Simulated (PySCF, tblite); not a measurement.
# C4H9FGeSi: geometry, infrared bands and NMR shifts

Aim: predict the infrared bands and NMR shifts of C4H9FGeSi (`CC#C[Si@H](F)[GeH2][CH3]`).

The runs use tblite 0.8.0 and PySCF 2.14.0, with density-fitted response routines of our own; the level of theory stands in each step. All values are computed, except where a source is named. Atoms count from 0, in the outputs and in this text.

## Step 1: The molecule as given

16 atoms, charge 0, multiplicity 1; geometry from: force field or distance geometry start.

Bonds of the start (Å): C0–C1 1.48, C1–C2 1.20, C2–Si3 1.84, Si3–F4 1.70, Si3–Ge5 2.29, Ge5–C6 1.93, C0–H7 1.12, C0–H8 1.10, C0–H9 1.13, Si3–H10 1.46, Ge5–H11 1.55, Ge5–H12 1.58, C6–H13 1.12, C6–H14 1.13, C6–H15 1.13.

## Step 2: Relaxing the molecule with GFN2-xTB

The job: settings as JSON, then the geometry in Å.

```
{"job": {"kind": "relax", "xc": "GFN2-xTB", "basis": "xTB"}, "charge": 0, "multiplicity": 1}
C      2.958800    -1.146000     1.340700
C      1.987600    -0.221600     0.705600
C      1.219100     0.548100     0.196200
Si     0.041300     1.733600    -0.567500
F      0.030800     3.188100     0.319100
Ge    -2.054000     0.797800    -0.582900
C     -2.106300    -1.063000    -0.086100
H      3.976300    -0.672000     1.414300
H      2.971400    -2.068400     0.745800
H      2.650700    -1.338200     2.409600
H      0.532400     1.983200    -1.924300
H     -2.803200     1.025400    -1.920000
H     -2.903400     1.571100     0.499800
H     -1.330000    -1.661200    -0.623200
H     -3.113700    -1.438400    -0.427700
H     -2.065400    -1.229600     1.028000
```

Launch:

```
$ OMP_NUM_THREADS=1 python probes_run.py task.json out
```

The driver reads the jobs from task.json and runs them one after another.

The program printed:

```text
step      E/eV     max force
  0    -585.62749    1.877
  1    -585.81937    2.513
  2    -585.81774    3.859
  3    -585.94593    0.536
  4    -585.96769    0.357
  5    -586.01177    0.338
  6    -586.01938    0.283
  7    -586.03318    0.245
  8    -586.03795    0.241
  9    -586.04363    0.147
 10    -586.04609    0.127
 11    -586.04779    0.092
 12    -586.04890    0.101
 13    -586.05000    0.078
 14    -586.05077    0.057
 15    -586.05123    0.042
 16    -586.05153    0.049
 17    -586.05182    0.043
 18    -586.05210    0.045
 19    -586.05233    0.031
 20    -586.05252    0.038
 21    -586.05269    0.031
 22    -586.05287    0.030
 23    -586.05307    0.034
 24    -586.05333    0.058
 25    -586.05368    0.065
 26    -586.05406    0.059
 27    -586.05436    0.043
 28    -586.05459    0.035
 29    -586.05484    0.054
 30    -586.05516    0.057
 31    -586.05550    0.048
 32    -586.05574    0.037
 33    -586.05589    0.042
 34    -586.05605    0.042
 35    -586.05628    0.042
 36    -586.05657    0.044
 37    -586.05685    0.041
 38    -586.05708    0.044
 39    -586.05729    0.039
 40    -586.05757    0.045
 41    -586.05797    0.058
 42    -586.05840    0.060
 43    -586.05870    0.038
 44    -586.05893    0.041
 45    -586.05917    0.042
 46    -586.05941    0.063
 47    -586.05960    0.066
 48    -586.05981    0.044
 49    -586.06000    0.038
 50    -586.06025    0.038
 51    -586.06047    0.048
 52    -586.06071    0.033
 53    -586.06084    0.028
 54    -586.06093    0.026
 55    -586.06104    0.034
 56    -586.06114    0.032
 57    -586.06121    0.018
 58    -586.06124    0.021
 59    -586.06128    0.019
 60    -586.06135    0.020
 61    -586.06138    0.017
 62    -586.06141    0.008
```

Along the way: (not every step is listed) (the energy doesn't fall at every step)

| step | energy from step 0 (eV) | largest force (eV/Å) |
| --- | --- | --- |
| 0 | 0.0000 | 1.8767 |
| 1 | -0.1919 | 2.5134 |
| 2 | -0.1902 | 3.8590 |
| 3 | -0.3184 | 0.5356 |
| 4 | -0.3402 | 0.3570 |
| 5 | -0.3843 | 0.3384 |
| 6 | -0.3919 | 0.2826 |
| 7 | -0.4057 | 0.2454 |
| 8 | -0.4105 | 0.2406 |
| 12 | -0.4214 | 0.1014 |
| 16 | -0.4240 | 0.0487 |
| 20 | -0.4250 | 0.0384 |
| 24 | -0.4258 | 0.0581 |
| 28 | -0.4271 | 0.0351 |
| 32 | -0.4283 | 0.0371 |
| 36 | -0.4291 | 0.0439 |
| 40 | -0.4301 | 0.0452 |
| 44 | -0.4314 | 0.0409 |
| 48 | -0.4323 | 0.0441 |
| 52 | -0.4332 | 0.0331 |
| 56 | -0.4337 | 0.0316 |
| 57 | -0.4337 | 0.0183 |
| 58 | -0.4338 | 0.0210 |
| 59 | -0.4338 | 0.0187 |
| 60 | -0.4339 | 0.0203 |
| 61 | -0.4339 | 0.0169 |
| 62 | -0.4339 | 0.0081 |

Close pairs (by a distance rule), those that changed most:

```csv
bond,before (Å),after (Å),change (Å)
Si3–F4,1.703,1.616,-0.087
Ge5–H12,1.579,1.510,-0.068
Ge5–C6,1.927,1.970,+0.044
Si3–Ge5,2.295,2.337,+0.042
C6–H14,1.128,1.087,-0.041
C6–H15,1.127,1.088,-0.040
C0–C1,1.484,1.444,-0.039
C0–H9,1.129,1.090,-0.039
```

The next job starts from the end point, and lists it.

## Step 3: Infrared spectrum with GFN2-xTB

The job: settings as JSON, then the geometry in Å.

```
{"job": {"kind": "ir", "xc": "GFN2-xTB", "basis": "xTB"}, "charge": 0, "multiplicity": 1}
C      2.948841    -1.131618     1.367143
C      2.030943    -0.216283     0.730380
C      1.276656     0.559614     0.198332
Si     0.073356     1.714713    -0.584383
F      0.077181     3.058817     0.312651
Ge    -2.093543     0.838996    -0.565136
C     -2.155048    -1.073169    -0.093741
H      3.945237    -0.691729     1.402449
H      2.993335    -2.066200     0.808032
H      2.619065    -1.341660     2.384562
H      0.580466     2.168251    -1.875216
H     -2.771019     0.976382    -1.910904
H     -3.048339     1.561799     0.355195
H     -1.538532    -1.655463    -0.775002
H     -3.169150    -1.461034    -0.140569
H     -1.777048    -1.232472     0.913673
```

The program printed:

```text
mode    cm-1     km/mol
  1       5.9      0.25
  2      11.5      0.02
  3      42.8      0.03
  4      93.0      2.94
  5     111.9      1.31
  6     130.0      2.40
  7     151.6      3.77
  8     202.2     19.54
  9     237.4     33.21
 10     317.6      4.25
 11     321.7     14.33
 12     334.8      7.84
 13     372.3     17.65
 14     559.2     12.48
 15     573.6    101.43
 16     587.6     64.31
 17     622.4    279.35
 18     638.6    298.04
 19     660.4     64.84
 20     791.9    231.97
 21     815.6    147.88
 22     830.2     94.41
 23     873.5    249.19
 24    1013.7      6.98
 25    1014.6      5.87
 26    1109.1      3.20
 27    1334.3      2.08
 28    1382.2      3.00
 29    1445.8      6.89
 30    1447.5      7.65
 31    1466.7      0.46
 32    1467.9      0.06
 33    1891.2    456.65
 34    1956.5    575.08
 35    2267.9    333.50
 36    2319.8    241.01
 37    3003.2     13.42
 38    3004.3     18.43
 39    3004.7     38.75
 40    3008.7     22.09
 41    3010.9     21.00
 42    3016.9     20.22
```

Which atoms move in the most intense modes:

```csv
cm⁻¹,km/mol,atoms
622,279.4,"H11 49 %, H10 17 %, H12 13 %"
639,298.0,"H10 63 %, Si3 23 %"
792,232.0,"F4 48 %, Si3 35 %"
874,249.2,"H11 48 %, H12 47 %"
1891,456.6,"H11 61 %, H12 38 %"
1956,575.1,"H12 61 %, H11 38 %"
2268,333.5,H10 97 %
2320,241.0,"C1 53 %, C2 46 %"
```

## Step 4: Nuclear shieldings: PBE0/pcSseg-1

The job, as its differences from that of step 3:

```diff
@@ -1,2 +1,2 @@
-{"job": {"kind": "ir", "xc": "GFN2-xTB", "basis": "xTB"}, "charge": 0, "multiplicity": 1}
+{"job": {"kind": "nmr", "xc": "PBE0", "basis": "pcSseg-1"}, "charge": 0, "multiplicity": 1}
 C      2.948841    -1.131618     1.367143
```

With the program's defaults for keys left out, this is: GIAO PBE0/pcSseg-1 NMR shielding, non-relativistic, gas phase.

The program printed:

```text
coarse grid: 62096 points
cycle   1  E = -2623.1352079867  dE = -1.188e-01  |g| = 1.064e+00  |ddm| = 4.009e+00
cycle   2  E = -2623.0392061553  dE =  9.600e-02  |g| = 1.271e+00  |ddm| = 1.701e+00
cycle   3  E = -2623.2587385591  dE = -2.195e-01  |g| = 1.763e-01  |ddm| = 1.137e+00
cycle   4  E = -2623.2629328284  dE = -4.194e-03  |g| = 6.955e-02  |ddm| = 1.852e-01
cycle   5  E = -2623.2636269200  dE = -6.941e-04  |g| = 3.042e-02  |ddm| = 6.990e-02
cycle   6  E = -2623.2638498180  dE = -2.229e-04  |g| = 5.962e-03  |ddm| = 2.392e-02
cycle   7  E = -2623.2638573878  dE = -7.570e-06  |g| = 1.362e-03  |ddm| = 6.699e-03
final grid: 129752 points
cycle   8  E = -2623.2638062359  dE =  2.138e-07  |g| = 1.765e-03  |ddm| = 3.275e-03
cycle   9  E = -2623.2638053173  dE =  9.186e-07  |g| = 2.686e-03  |ddm| = 3.322e-03
cycle  10  E = -2623.2638068818  dE = -1.564e-06  |g| = 5.602e-04  |ddm| = 2.097e-03
cycle  11  E = -2623.2638069584  dE = -7.659e-08  |g| = 6.367e-05  |ddm| = 4.146e-04
cycle  12  E = -2623.2638069593  dE = -8.931e-10  |g| = 1.108e-05  |ddm| = 6.509e-05
converged SCF energy = -2623.2638069593

GIAO shielding tensors (ppm)
atom      isotropic    diamagn.    paramagn.     s11        s22        s33       span
  0 C      180.881     251.277     -70.397    172.352    172.928    197.362     25.010
  1 C       68.320     272.936    -204.616    -23.895    -18.459    247.313    271.208
  2 C      102.088     259.784    -157.696     11.760     23.801    270.704    258.944
  3 Si     353.730     878.530    -524.799    274.855    359.483    426.852    151.996
  4 F      382.274     465.571     -83.297    346.630    368.473    431.718     85.089
  5 Ge    1601.620    2759.357   -1157.737   1541.023   1557.235   1706.601    165.578
  6 C      195.600     253.313     -57.713    192.412    194.852    199.536      7.125
  7 H       29.524      24.997       4.527     24.355     27.586     36.631     12.276
  8 H       29.603      29.524       0.079     24.676     28.072     36.062     11.386
  9 H       29.548      29.090       0.458     24.565     28.071     36.007     11.442
 10 H       26.030      28.440      -2.410     23.402     23.637     31.052      7.650
 11 H       28.085      29.962      -1.877     21.474     22.797     39.983     18.509
 12 H       27.954      30.139      -2.185     21.573     22.587     39.702     18.129
 13 H       31.510      33.430      -1.919     26.680     28.605     39.246     12.566
 14 H       31.364      29.303       2.060     25.572     28.012     40.507     14.935
 15 H       31.276      33.664      -2.388     26.133     28.755     38.939     12.805
```

Run time: 39 s. Hardware: 1 thread of Arm Neoverse V1, shared host; peak memory 1 GiB.

Shifts follow as δ = σ(reference) − σ, with reference shieldings (ppm) from runs at the same level and on the same kind of geometry: ¹H TMS 31.72, ¹³C TMS 186.9, ²⁹Si TMS 349.2, ¹⁹F CFCl3 170.9, ⁷³Ge GeMe4 1331. The references are single molecules in the gas phase, so shifts against H2O, NH3, PH3, H3PO4 or CFCl3 are not on the usual liquid scales and can be off by tens of ppm. Atoms listed in one row are averaged.

```
        atoms                               environment  σ (ppm)  δ (ppm)
           C1                             alkyne carbon     68.3    118.6
           C2                             alkyne carbon    102.1     84.8
           C0                 propargylic methyl carbon    180.9      6.0
           C6                methyl carbon bonded to Ge    195.6     -8.7
          H10  hydrogen on a silicon bonded to C, F, Ge    26.03     5.69
          H12   hydrogen on a germanium bonded to C, Si    27.95     3.76
          H11   hydrogen on a germanium bonded to C, Si    28.09     3.63
   H7, H8, H9   hydrogen on a propargylic methyl carbon    29.56     2.16
H13, H14, H15  hydrogen on a methyl carbon bonded to Ge    31.38     0.33
          Si3             silicon bonded to C, F, Ge, H    353.7     -4.6
           F4                     fluorine bonded to Si    382.3   -211.3
          Ge5            germanium bonded to C, Si, 2 H     1602     -271
```

Charges from the same density, by scheme (e):

```
atoms  Mulliken    IAO  Hirshfeld  ESP fit
   C0     -0.16  -0.44      -0.09    -0.58
   C1     -0.08   0.02      -0.01     0.20
   C2     -0.47  -0.40      -0.19    -0.36
  Si3      1.01   0.98       0.36     0.45
   F4     -0.42  -0.54      -0.21    -0.27
  Ge5     -0.14   0.32       0.24     0.31
   C6     -0.54  -0.66      -0.20    -0.41
```

Mayer bond orders: C0–C1 1.18, C1–C2 2.49, C2–Si3 1.00, Si3–F4 0.94, Si3–Ge5 0.85, Ge5–C6 0.99.

## Step 5: What came out

```
                                                              quantity                             value
                             strongest single infrared mode (GFN2-xTB)             1956 cm⁻¹, 575 km/mol
                                          zero-point energy (GFN2-xTB)                     67.8 kcal/mol
                                ¹³C shifts against TMS (PBE0/pcSseg-1)        118.6, 84.8, 6.0, -8.7 ppm
¹H shifts against TMS (PBE0/pcSseg-1, means over atoms taken as alike)  5.69, 3.76, 3.63, 2.16, 0.33 ppm
                               ²⁹Si shifts against TMS (PBE0/pcSseg-1)                          -4.6 ppm
                              ¹⁹F shifts against CFCl3 (PBE0/pcSseg-1)                        -211.3 ppm
                             ⁷³Ge shifts against GeMe4 (PBE0/pcSseg-1)                          -271 ppm
```

What this shows: The optimisation took 62 steps and gained 0.434 eV; among the close pairs (by a distance rule), Si3–F4 changed most, from 1.703 to 1.616 Å. No mode is imaginary among the 42: a minimum at this level. The strongest single mode, at 1956 cm⁻¹, moves mainly H12 and H11. Unscaled tight-binding wavenumbers are off by several per cent, some by more. Its intensities can rank the bands wrongly. Spin-orbit coupling is left out, which matters for shieldings and couplings at and beside the heavy atoms.
